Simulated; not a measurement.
**Monolayer SiSnF2 (chair type, a generated structure): simulated STM**

The task: relax monolayer SiSnF2 (chair type, a generated structure) and compute the vacuum tail of its states by energy, as an STM tip samples it.

Program: an electronic-structure code. Level of theory: DFT PBE+D3(BJ), scalar-relativistic, plane waves, PAW. These are calculated values, not measurements.

## Step 1: Starting point

Symmetry: P3m1, No. 156, trigonal system. Conventional cell: a = 4.082 Å, b = 4.082 Å, c = 22.473 Å, α = 90.00°, β = 90.00°, γ = 120.00°. Sn (site symmetry 3m) has 1 F at 1.96 Å and 3 Si at 2.50 Å as nearest neighbours. F (site symmetry 3m) is surrounded by 1 Si at 1.68 Å. Around F (site symmetry 3m) lie 1 Sn at 1.96 Å.

Structure file:

```xyz
4
Lattice="4.0825 0.0000 0.0000 -2.0412 3.5355 0.0000 0.0000 0.0000 22.4733" Properties=species:S:1:pos:R:3 pbc="T T T"
Si    0.0000    2.3570   11.7933
Sn    2.0413    1.1785   10.9600
F     0.0000    2.3570   13.4733
F     2.0413    1.1785    9.0000
```

Free-standing sheet.

## Step 2: Relaxing the sheet and its cell in the plane

input.yaml reads:

```yaml
crystal:
  lattice:
    - [4.0825, 0.0, 0.0]
    - [-2.04125, 3.53554871, 0.0]
    - [0.0, 0.0, 22.4733331801]
  atoms:
    - { symbol: Si, position: [0.33333333, 0.66666667, 0.5247701002] }
    - { symbol: Sn, position: [0.66666667, 0.33333333, 0.4876891099] }
    - { symbol: F, position: [0.33333333, 0.66666667, 0.5995253607] }
    - { symbol: F, position: [0.66666667, 0.33333333, 0.4004746393] }
basis:
  ecutwfc: 600.0
  fft_grid_basis: typed
kpoints:
  mp_grid: { grid: [9, 9, 1] }
hamiltonian:
  xc: pbe
  dispersion: d3bj
  pseudopotentials: { kind: paw }
scf:
  occupations: { method: gaussian, width: 0.05 }
output:
  forces: true
  eigenvalues: true
  stress: true
efield:
  axis: 3
  dipole_correction: true
  ramp_width: 0.04
relax:
  adjacent_minimum: "off"
  f_tol: 0.02
  max_steps: 60
  cell: { fix: [c, alpha, beta], stress_tol: 0.05 }
```

Started as:

```console
> dft run input.yaml --threads 1 --pin off --max-ram 2211MiB --backend cpu --events-out ev --progress --plain --runs-dir out
```

Output, cut to the lines that bear on the results:

```text
Warning: RAYON_NUM_THREADS=1 ignored (pool sized by the plan → 1); use --threads N
[...]
Pseudopotentials: kind: paw
Pseudopotential: Si, paw, valence charge 4, recommended cutoff 420 eV (normal), Si.paw
Pseudopotential: Sn, paw, valence charge 14, recommended cutoff 420 eV (normal), Sn.paw
Pseudopotential: F, paw, valence charge 7, recommended cutoff 420 eV (normal), F.paw
Functional definition: PBE
[...]
Crystal: 4 atoms, lattice volume = 324.377 Å³
Basis set: ecut = 600 eV, 10787 PW (Γ), exchange–correlation on 72×72×360 points (8 copies of the dense FFT grid, shifted against one another)
Bands: 20, of which v1, the nominal top of the filled ones, is band 16 counted from 1 (15 counted from 0)
Symmetry: 6 space group operations
Space group: P3m1 (ITA 156), of the structure as read, at distance tolerance 6.9e-5 Å
k-points: 12 of 81 (time reversal used)
[...]
SCF iter   1: F=—  HF=-8276.937579 eV  |F-HF|=—  |Δ(HF+E_count)|=         —  Δρ=4.24e-3  dr2=8.68e-2  ethr=1.77e-3  p=0.155 e·Å  D=8.65e-2 V/Å  ΔV_dip=-1.94 eV  dr2_dipole=6.97e-3  V_vac-E_F(+/−)=5.59/7.53 eV  ⟨swp⟩=9.6  Hψ=1711  notcnv=0
[...]
relax step   1: F+E_penalty+E_count = -8276.91724810 eV  Δ(F+E_penalty+E_count) = +0.000e0 eV  max|allowed force component| = 1.262e0 eV/Å  Δτ_max = 0.0000 Å  P = +1.000 GPa  Ω = 324.377 Å³  fix = [c, alpha, beta]  reactions: c -1.505 GPa  (8 SCF iters, dr2 threshold 1.00e-7 eV, accepted)
[...]
E sigma→0 (E₀):  -8277.317696 eV
Fermi energy:    -4.016621 eV
Dipole field:    D = 0.076076 V/Å  (p = 0.161696 e·Å, saw-weighted, corrected)
Work function:   Φ+ = 5.6029 eV   Φ− = 7.3126 eV
Levels:          The Fermi level and band energies are counted from a zero that moves with the ramp; work functions are not
[...]
--- Forces (eV/Å), atoms counted from 1 ---
  atom   1  Si    -0.00000000    -0.00000000     0.00848876
  atom   2  Sn     0.00000000     0.00000000     0.00108507
  atom   3  F     -0.00000000    -0.00000000    -0.00856959
  atom   4  F      0.00000000     0.00000000    -0.00102278
[...]
--- Stress (GPa, compression-positive) ---
       -0.008437       0.000000      -0.000000
        0.000000      -0.008437      -0.000000
       -0.000000      -0.000000      -0.005599
  P = ⅓ Tr σ = -0.0075 GPa (-0.075 kbar)
--- Band table (eV; the first three rows and the last of 12) ---
[... band rows left out ...]
[...]
--- Relaxed structure (5 steps of the walk, 5 accepted, 1 SCFs on fresh bases) ---
  F+E_penalty+E_count = -8277.31769558 eV   max|allowed force component| = 8.565e-3 eV/Å   (the final SCF, on the basis selected at the relaxed cell)
  cell:  # Å, volume = 384.6017 Å³
    - [4.445355915586017, 4.88245846694954e-33, -3.5910366231231544e-83]
    - [-2.2226779577930085, 3.849791151760923, 1.0508543061003944e-82]
    - [-1.97679271290214e-82, 5.538339992899415e-82, 22.4733331801]
  atoms:
    - { symbol: Si, position: [0.33333333333333337, 0.6666666666666666, 0.5213899998591306] }
    - { symbol: Sn, position: [0.6666666666666666, 0.3333333333333333, 0.4916692048016101] }
    - { symbol: F, position: [0.33333333333333337, 0.6666666666666666, 0.5942731898859079] }
    - { symbol: F, position: [0.6666666666666666, 0.3333333333333333, 0.40512681555335145] }
```

It took 2.9 min on 1 thread of Arm Neoverse N1, shared host; peak memory 0.65 GiB.

The steps of the relaxation:

```
step  energy from step 1 (eV/cell)  largest force component (eV/Å)
   1                        0.0000                          1.2624
   2                       -0.3221                          0.8054
   3                       -0.3834                          0.3396
   4                       -0.3949                          0.1770
   5                       -0.3991                          0.0079
   6                       -0.4004                          0.0086
```

Step 1 is the start. Step 6 repeats the geometry before it on a plane-wave basis chosen anew for that cell, so its energy need not be comparable with the rows above.


|  | before | after | change |
| --- | --- | --- | --- |
| a (Å) | 4.082 | 4.445 | +8.9 % |
| b (Å) | 4.082 | 4.445 | +8.9 % |
| γ (°) | 120.00 | 120.00 | -0.0 % |
| thickness between outer atoms (Å) | 4.473 | 4.251 | -5.0 % |

The cell repeats along c, and a dipole correction in the vacuum removes the field between the copies.

This gives gap on the mesh 0.40 eV (a mesh can miss band crossings, so it may be none); dipole along +c 0.162 e·Å per cell.

## Step 3: The cell for the images

Clean surface before relaxation. Its planes from the bottom up:

```csv
plane,atoms per cell,height over the lowest (Å)
1,F,0.00
2,Sn,1.94
3,Si,2.61
4,F,4.25
```

## Step 4: Relaxing the atoms

input.yaml reads:

```yaml
crystal:
  lattice:
    - [4.4453559156, 0.0, 0.0]
    - [-2.2226779578, 3.8497911518, 0.0]
    - [0.0, 0.0, 22.2507494902]
  atoms:
    - { symbol: Si, position: [0.3333333333, 0.6666666667, 0.5219069714] }
    - { symbol: Sn, position: [0.6666666667, 0.3333333333, 0.4918888666] }
    - { symbol: F, position: [0.3333333333, 0.6666666667, 0.5955192429] }
    - { symbol: F, position: [0.6666666667, 0.3333333333, 0.4044807571] }
basis:
  ecutwfc: 600.0
  fft_grid_basis: typed
kpoints:
  mp_grid: { grid: [9, 9, 1] }
hamiltonian:
  xc: pbe
  dispersion: d3bj
  pseudopotentials: { kind: paw }
scf:
  occupations: { method: gaussian, width: 0.05 }
output:
  forces: true
  eigenvalues: true
efield:
  axis: 3
  dipole_correction: true
  ramp_width: 0.04
relax:
  adjacent_minimum: "off"
  f_tol: 0.04
  max_steps: 40
```

Started as:

```console
> dft run input.yaml --threads 1 --pin off --max-ram 2211MiB --backend cpu --events-out ev --progress --plain --runs-dir out
```

Output:

```text
Warning: RAYON_NUM_THREADS=1 ignored (pool sized by the plan → 1); use --threads N
Engine: dft, aarch64-unknown-linux-gnu
[... 5 set-up lines as earlier in the session ...]
  parameter kappa = 0.804
  parameter beta = 0.06672455060314922
  exchange = pbe_x(kappa = kappa, mu = beta*pi^2/3)
  correlation = pbe_c(beta = beta)
Crystal: 4 atoms, lattice volume = 380.792 Å³
Basis set: ecut = 600 eV, 12683 PW (Γ), exchange–correlation on 72×72×360 points (8 copies of the dense FFT grid, shifted against one another)
Bands: 20, of which v1, the nominal top of the filled ones, is band 16 counted from 1 (15 counted from 0)
[... 1 set-up line as earlier in the session ...]
Space group: P3m1 (ITA 156), of the structure as read, at distance tolerance 7.2e-5 Å
k-points: 12 of 81 (time reversal used)
Non-local potential: Si, projectors of the file, l = 0: 2, l = 1: 2, l = 2: 2
Non-local potential: Sn, projectors of the file, l = 0: 2, l = 1: 2, l = 2: 2, l = 3: 2
Non-local potential: F, projectors of the file, l = 0: 2, l = 1: 2, l = 2: 1
PAW form: soft (Blöchl's): semilocal exchange-correlation on the pseudo side does not see the compensation charge
PAW one-centre angular grid: Si, 110 points (default); XC on 64 Gauss nodes
PAW one-centre angular grid: Sn, 590 points (default); XC on 64 Gauss nodes
PAW one-centre angular grid: F, 110 points (default); XC on 64 Gauss nodes
Initial density: superposition of atomic densities (neutral atoms: chi_scale 0, normalization atom), corrected by the library's trained network
Initial wavefunctions: pseudopotential atomic-orbital guess
Functional: x = pbe(κ = 0.804, μ = 0.2195149727645171), c = pbe(β = 0.06672455060314922)
SCF iter   1: F=—  HF=-8277.335164 eV  |F-HF|=—  |Δ(HF+E_count)|=         —  Δρ=3.05e-3  dr2=7.50e-2  ethr=1.77e-3  p=0.210 e·Å  D=9.97e-2 V/Å  ΔV_dip=-2.22 eV  dr2_dipole=9.07e-3  V_vac-E_F(+/−)=5.48/7.70 eV  ⟨swp⟩=9.4  Hψ=1658  notcnv=0
efield: sawtooth ramp at fractional position 0.9800 (placed from the atoms, in the widest stretch of the axis that holds none; the zero of the levels goes with the place), width 0.0400; the density the first Hamiltonian is built on has a dipole p = 0.210 e·Å; the dipole correction subtracts the counter field D = 9.97e-2 V/Å, which shifts the + side's vacuum level by -2.22 eV against the − side's; the planar-averaged density in the ramp window peaks in size at 5.1e-7 e/Å³
preconditioner: auto → Resta (q_TF=auto, 1.806 Å⁻¹)  ε∞=1.9  [insulator: Δε(μ)=0.397 eV  Ē_g=8.410 eV  σ=0.050 eV  W_gap=1.00  n_scr=42 (ndim 8)  ℏωp=8.1 eV  f_vac=0.744  D(μ)=0.00/eV (n_scr^D=0)  ε∞_Penn≈1.9  vacuum switching on, ρ_ref=5.1e-3 e/Å³]
SCF iter   2: F=—  HF=-8277.323065 eV  |F-HF|=—  |Δ(HF+E_count)|=   1.21e-2  Δρ=2.96e-3  dr2=2.72e-2  ethr=2.34e-4  p=0.156 e·Å  D=7.42e-2 V/Å  ΔV_dip=-1.65 eV  dr2_dipole=8.69e-4  V_vac-E_F(+/−)=5.65/7.30 eV  ⟨swp⟩=4.8  Hψ=631  notcnv=0
SCF iter   3: F=—  HF=-8277.317885 eV  |F-HF|=—  |Δ(HF+E_count)|=   5.18e-3  Δρ=6.64e-4  dr2=3.05e-3  ethr=8.51e-5  p=0.169 e·Å  D=8.04e-2 V/Å  ΔV_dip=-1.79 eV  dr2_dipole=1.68e-4  V_vac-E_F(+/−)=5.59/7.38 eV  ⟨swp⟩=3.1  Hψ=382  notcnv=0
SCF iter   4: F=—  HF=-8277.317598 eV  |F-HF|=—  |Δ(HF+E_count)|=   2.86e-4  Δρ=1.92e-4  dr2=2.86e-4  ethr=9.52e-6  p=0.164 e·Å  D=7.77e-2 V/Å  ΔV_dip=-1.73 eV  dr2_dipole=8.17e-6  V_vac-E_F(+/−)=5.60/7.33 eV  ⟨swp⟩=1.8  Hψ=415  notcnv=0
SCF iter   5: F=—  HF=-8277.317701 eV  |F-HF|=—  |Δ(HF+E_count)|=   1.03e-4  Δρ=5.42e-5  dr2=1.09e-5  ethr=8.94e-7  p=0.162 e·Å  D=7.68e-2 V/Å  ΔV_dip=-1.71 eV  dr2_dipole=1.05e-8  V_vac-E_F(+/−)=5.60/7.31 eV  ⟨swp⟩=2.1  Hψ=359  notcnv=0
SCF iter   6: F=-8277.317710 eV  HF=-8277.317709 eV  |F-HF|=2.63e-7  |Δ(HF+E_count)|=   8.31e-6  Δρ=1.85e-5  dr2=1.27e-6  ethr=3.40e-8  p=0.162 e·Å  D=7.69e-2 V/Å  ΔV_dip=-1.71 eV  dr2_dipole=2.33e-9  V_vac-E_F(+/−)=5.60/7.31 eV  ⟨swp⟩=10.2  Hψ=1167  notcnv=0
SCF 1 converged in 6 iterations: F = -8277.317710 eV  dr2 = 1.27e-6
relax step   1: F+E_penalty+E_count = -8277.31770969 eV  Δ(F+E_penalty+E_count) = +0.000e0 eV  max|allowed force component| = 8.556e-3 eV/Å  Δτ_max = 0.0000 Å  (6 SCF iters, dr2 threshold 4.00e-5 eV, accepted)
Initial density: handed on by an earlier stage of this run
Initial wavefunctions: those handed on with the density
iter 1 solved again at ethr=3.74e-9 eV; its pass at ethr=3.10e-3 eV (dr2=1.20e-6 eV) is discarded
SCF iter   1: F=—  HF=-8277.317694 eV  |F-HF|=—  |Δ(HF+E_count)|=         —  Δρ=1.76e-5  dr2=1.19e-6  ethr=3.74e-9  p=0.162 e·Å  D=7.69e-2 V/Å  ΔV_dip=-1.71 eV  dr2_dipole=3.85e-9  V_vac-E_F(+/−)=5.60/7.31 eV  ⟨swp⟩=1.0  Hψ=768  notcnv=0
efield: sawtooth ramp at fractional position 0.9800 (handed on by an earlier solve), width 0.0400; the density the first Hamiltonian is built on has a dipole p = 0.162 e·Å; the dipole correction subtracts the counter field D = 7.69e-2 V/Å, which shifts the + side's vacuum level by -1.71 eV against the − side's; the planar-averaged density in the ramp window peaks in size at 9.2e-8 e/Å³
preconditioner: auto → Resta (q_TF=auto, 1.806 Å⁻¹)  ε∞=1.9  [insulator: Δε(μ)=0.399 eV  Ē_g=8.497 eV  σ=0.050 eV  W_gap=1.00  n_scr=42 (ndim 8)  ℏωp=8.1 eV  f_vac=0.748  D(μ)=0.00/eV (n_scr^D=0)  ε∞_Penn≈1.9  vacuum switching on, ρ_ref=5.2e-3 e/Å³]
SCF iter   2: F=—  HF=-8277.317710 eV  |F-HF|=—  |Δ(HF+E_count)|=   1.61e-5  Δρ=1.01e-5  dr2=2.82e-7  ethr=3.72e-9  p=0.162 e·Å  D=7.68e-2 V/Å  ΔV_dip=-1.71 eV  dr2_dipole=1.05e-10  V_vac-E_F(+/−)=5.60/7.31 eV  ⟨swp⟩=2.0  Hψ=432  notcnv=0
SCF iter   3: F=-8277.317710 eV  HF=-8277.317710 eV  |F-HF|=1.18e-7  |Δ(HF+E_count)|=   2.01e-7  Δρ=4.41e-6  dr2=8.01e-8  ethr=3.13e-10  p=0.162 e·Å  D=7.68e-2 V/Å  ΔV_dip=-1.71 eV  dr2_dipole=6.37e-11  V_vac-E_F(+/−)=5.60/7.31 eV  ⟨swp⟩=7.1  Hψ=1137  notcnv=0
SCF 2 converged in 3 iterations: F = -8277.317710 eV  dr2 = 8.01e-8
relax step   2: F+E_penalty+E_count = -8277.31771026 eV  Δ(F+E_penalty+E_count) = -5.773e-7 eV  max|allowed force component| = 8.598e-3 eV/Å  Δτ_max = 0.0000 Å  (3 SCF iters, accepted)
SCF converged after 3 iterations
Free energy (F): -8277.317710 eV
Harris-Foulkes:  -8277.317710 eV  (|F-HF|=1.18e-7)
Internal energy: -8277.317710 eV  (E = F + TS)
E sigma→0 (E₀):  -8277.317710 eV
Fermi energy:    -3.992726 eV
Dipole field:    D = 0.076845 V/Å  (p = 0.161713 e·Å, saw-weighted, corrected)
Work function:   Φ+ = 5.6028 eV   Φ− = 7.3127 eV
Levels:          The Fermi level and band energies are counted from a zero that moves with the ramp; work functions are not
--- Per-component energies (eV) ---
  E_band       = -522.075395
  E_kinetic    = 638.419211
  E_local      = -14873.280476  (includes V_loc(G=0)·N_el)
  E_nonlocal   = 140.596685
  E_hartree    = 7205.257067
  E_xc         = -594.610070
  E_vxc        = -343.862369  (∫ρ·V_xc dr)
  E_paw        = -5052.895921  (= ΣΔE_a)
  E_vpaw       = -494.516694  (= ΣTr[D̂ρ^β])
  E_aug_tail   = 0.000847  (compensation charges beyond the density's cutoff)
  E_efield     = 0.006213  (sawtooth field / dipole correction)
  E_vefield    = 0.056760  (∫n·V_field dr)
  E_ewald      = 4259.529250
  E_disp       = -0.340517  (pairwise vdW)
  E_smearing   = -0.000000  (= −TS)
  E_closure    = 0.000000  (closes the sum)
  Σ components = -8277.317710   (vs F -8277.317710, Δ=0.00e0)
--- Forces (eV/Å), atoms counted from 1 ---
  atom   1  Si     0.00000000    -0.00000000     0.00850856
  atom   2  Sn     0.00000000     0.00000000     0.00113099
  atom   3  F      0.00000000    -0.00000000    -0.00858600
  atom   4  F      0.00000000     0.00000000    -0.00100740
  max |Σ_I F_I| component: 4.61e-5 eV/Å
--- Band table (eV; the first three rows and the last of 12) ---
  k-point 0: bands = ["-28.8498", "-27.0347", "-25.2112", "-25.2112", "-25.1870", "-25.1870", "-24.5512", "-13.7731", "-11.0759", "-9.6665", "-9.6665", "-8.3998", "-7.3647", "-7.3647", "-4.1941", "-4.1941", "-3.7955", "-2.3300", "-0.6485", "-0.6485"]
  k-point 1: bands = ["-28.8493", "-27.0343", "-25.2116", "-25.2102", "-25.1873", "-25.1866", "-24.5496", "-13.6876", "-11.0874", "-9.6874", "-9.6754", "-8.4207", "-7.4002", "-7.3754", "-5.2757", "-4.3726", "-3.0284", "-2.0160", "-0.6247", "-0.2504"]
  k-point 2: bands = ["-28.8480", "-27.0335", "-25.2125", "-25.2080", "-25.1880", "-25.1854", "-24.5456", "-13.4424", "-11.1327", "-9.7366", "-9.6983", "-8.5299", "-7.5046", "-7.4035", "-6.3474", "-4.7249", "-2.5874", "-1.8309", "0.2107", "0.7423"]
  k-point 11: bands = ["-28.8450", "-27.0315", "-25.2121", "-25.2062", "-25.1863", "-25.1850", "-24.5360", "-12.4893", "-11.4824", "-9.8984", "-9.5943", "-9.3241", "-7.7177", "-7.6447", "-7.2082", "-6.1790", "-0.1904", "-0.1589", "0.4794", "1.7425"]
--- Relaxed structure (2 steps of the walk, 2 accepted, 0 SCFs on fresh bases) ---
  F+E_penalty+E_count = -8277.31771026 eV   max|allowed force component| = 8.598e-3 eV/Å
  atoms:
    - { symbol: Si, position: [0.33333333333333326, 0.6666666666666666, 0.5219069714000001] }
    - { symbol: Sn, position: [0.6666666666666666, 0.3333333333333333, 0.49188886660000003] }
    - { symbol: F, position: [0.33333333333333326, 0.6666666666666666, 0.5955192429000001] }
    - { symbol: F, position: [0.6666666666666666, 0.3333333333333333, 0.40448075710000003] }
```

Run time: 51 s. Hardware: 1 thread of Arm Neoverse N1, shared host; peak memory 0.64 GiB.

Relaxation path:

| step | energy from step 1 (eV/cell) | largest force component (eV/Å) |
| --- | --- | --- |
| 1 | 0.0000 | 0.0086 |
| 2 | 0.0000 | 0.0086 |

Step 1 is the start.

Read from this run: gap on the mesh 0.40 eV (a mesh can miss band crossings, so it may be none); dipole along +c 0.162 e·Å per cell.

[end of part 1 of 2]
